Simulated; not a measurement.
# CdO2: a trial structure relaxed

Where does this trial cell of CdO2 go when cell and atoms are let free?

Method: DFT PBE, scalar-relativistic, plane waves, PAW.

1 further run of the same task is left out (it didn't finish).

## 1. Starting point

The structure is tetragonal, space group I4_1/amd (No. 141). Conventional cell: a = 5.897 Å, b = 5.897 Å, c = 5.576 Å, α = 90.00°, β = 90.00°, γ = 90.00°. Cd (site symmetry -4m2) has 4 O at 1.63 Å as nearest neighbours. Around O (site symmetry 2/m) lie 2 Cd at 1.63 Å.

Structure file:

```xyz
6
Lattice="-2.9487 2.9487 2.7878 2.9487 -2.9487 2.7878 2.9487 2.9487 -2.7878" Properties=species:S:1:pos:R:3 pbc="T T T"
Cd    0.0000    2.9487    1.3939
Cd    0.0000    0.0000    0.0000
O     0.0000    4.4231    0.6970
O     0.0000    1.4744    0.6970
O     1.4744    2.9487    2.0909
O    -1.4744    2.9487    2.0909
```

Recipe of the guess: random cell by space group and Wyckoff sites (I4_1/amd, No. 141). The dimensions are guesses.

## 2. Probe: one point on a coarse mesh

Input file input.yaml:

```yaml
crystal:
  lattice:
    - [-2.94872755, 2.94872755, 2.78781019]
    - [2.94872755, -2.94872755, 2.78781019]
    - [2.94872755, 2.94872755, -2.78781019]
  atoms:
    - { symbol: Cd, position: [0.75, 0.25, 0.5] }
    - { symbol: Cd, position: [0.0, 0.0, 0.0] }
    - { symbol: O, position: [0.875, 0.125, 0.75] }
    - { symbol: O, position: [0.375, 0.125, 0.25] }
    - { symbol: O, position: [0.875, 0.625, 0.75] }
    - { symbol: O, position: [0.875, 0.125, 0.25] }
basis:
  ecutwfc: 420
kpoints:
  mp_grid: { grid: [4, 4, 4] }
hamiltonian:
  xc: pbe
scf:
  occupations: { method: gaussian, width: 0.1 }
  lower_state_search: "off"
output:
  forces: true
  stress: true
  eigenvalues: true
```

The run is started by

```sh
dft run input.yaml --threads 1 --pin off --max-ram 2560MiB --backend cpu --events-out ev --progress --plain --runs-dir out
```

Output, cut to the lines that bear on the results:

```text
Warning: RAYON_NUM_THREADS=1 ignored (pool sized by the plan → 1); use --threads N
[...]
Pseudopotentials: kind: paw
Pseudopotential: Cd, paw, valence charge 20, recommended cutoff 420 eV (normal), Cd.paw
Pseudopotential: O, paw, valence charge 6, recommended cutoff 420 eV (normal), O.paw
Functional definition: PBE
[...]
Crystal: 6 atoms, lattice volume = 96.960 Å³
Basis set: ecut = 420 eV, 1889 PW (Γ), exchange–correlation on 72×72×72 points (8 copies of the dense FFT grid, shifted against one another)
Bands: 39, of which v1, the nominal top of the filled ones, is band 32 counted from 1 (31 counted from 0)
Symmetry: 16 space group operations
Space group: I41/amd (ITA 141), of the structure as read, at distance tolerance 4.6e-5 Å
[...]
SCF converged after 6 iterations
Free energy (F): -18748.171150 eV
[...]
E sigma→0 (E₀):  -18748.164519 eV
Entropy (-TS):   -0.013262 eV (-2.210 meV/atom)
Fermi energy:    6.877217 eV
[...]
--- Forces (eV/Å), atoms counted from 1 ---
  atom   1  Cd     0.00000000     0.00000000     0.00000000
  atom   2  Cd    -0.00000000     0.00000000    -0.00000000
  atom   3  O      0.00000000    -0.00000000     0.00000000
  atom   4  O      0.00000000    -0.00000000     0.00000000
  atom   5  O      0.00000000    -0.00000000     0.00000000
  atom   6  O      0.00000000    -0.00000000    -0.00000000
[...]
--- Stress (GPa, compression-positive) ---
      145.797075      -0.000000      -0.000000
       -0.000000     145.797075       0.000000
       -0.000000       0.000000      62.468072
  P = ⅓ Tr σ = 118.0207 GPa (1180.207 kbar)
--- Band table (eV; the first three rows and the last of 13) ---
[...]
```

Wall time 4.9 s (1 thread of AMD EPYC (Zen 3), shared host); peak memory 0.38 GiB.

The probe gives pressure 118.0 GPa, largest force 0.00 eV/Å, gap on this mesh none (metal). A cheap, loose relaxation comes first.

## 3. Spin check on a coarse mesh

Input file input.yaml:

```yaml
crystal:
  lattice:
    - [-2.94872755, 2.94872755, 2.78781019]
    - [2.94872755, -2.94872755, 2.78781019]
    - [2.94872755, 2.94872755, -2.78781019]
  atoms:
    - { symbol: Cd, position: [0.75, 0.25, 0.5] }
    - { symbol: Cd, position: [0.0, 0.0, 0.0] }
    - { symbol: O, position: [0.875, 0.125, 0.75], spin: 1.0 }
    - { symbol: O, position: [0.375, 0.125, 0.25], spin: 1.0 }
    - { symbol: O, position: [0.875, 0.625, 0.75], spin: 1.0 }
    - { symbol: O, position: [0.875, 0.125, 0.25], spin: 1.0 }
basis:
  ecutwfc: 420
kpoints:
  mp_grid: { grid: [4, 4, 4] }
hamiltonian:
  xc: pbe
scf:
  occupations: { method: gaussian, width: 0.1 }
  lower_state_search: "off"
output:
  forces: true
  stress: true
  eigenvalues: true
  populations: true
magnetization:
  spin_polarized: true
```

The run is started by

```sh
dft run input.yaml --threads 1 --pin off --max-ram 2560MiB --backend cpu --events-out ev --progress --plain --runs-dir out
```

Output, cut to the lines that bear on the results:

```text
[...]
SCF converged after 16 iterations
Magnetization: 0.0000 μB (32.0000 up, 32.0000 down)
Absolute magnetization: 0.0000 μB (∫|ρ↑−ρ↓|, with the PAW one-centre terms)
Spin contamination: 0.0000 ħ² per cell (⟨S²⟩ above its minimum at these occupations)
[...]
       -0.000000      -0.000000      62.468197
  P = ⅓ Tr σ = 118.0209 GPa (1180.209 kbar)
--- Band table (eV; the first three rows and the last of 26) ---
[...]
--- Löwdin populations: 6 sites ---
  site symbol       q [e]    m [muB]
     0     Cd     17.7606     0.0000
     1     Cd     17.7606     0.0000
     2      O      7.0087     0.0000
     3      O      7.0087     0.0000
     4      O      7.0087     0.0000
     5      O      7.0087     0.0000
  spilling = 0.006939 (of n_electrons = 64.000000)
```

Run time: 18 s. Hardware: 1 thread of AMD EPYC (Zen 3), shared host; peak memory 0.42 GiB.

Per atom:

```tsv
atom	Löwdin electrons
Cd1	17.76
Cd2	17.76
O3	7.01
O4	7.01
O5	7.01
O6	7.01
```

The Löwdin counts miss 0.44 of the 64 electrons, which the atomic orbitals do not span, so they are no charges.

The same cell is solved with trial moments on O. The largest site moment that stays is 0.00 μB and the cell's total 0.00 μB. The workflow keeps spin only above 0.25 μB on a site, so the next run goes without spin.

(Continued in part 2 of 4.)
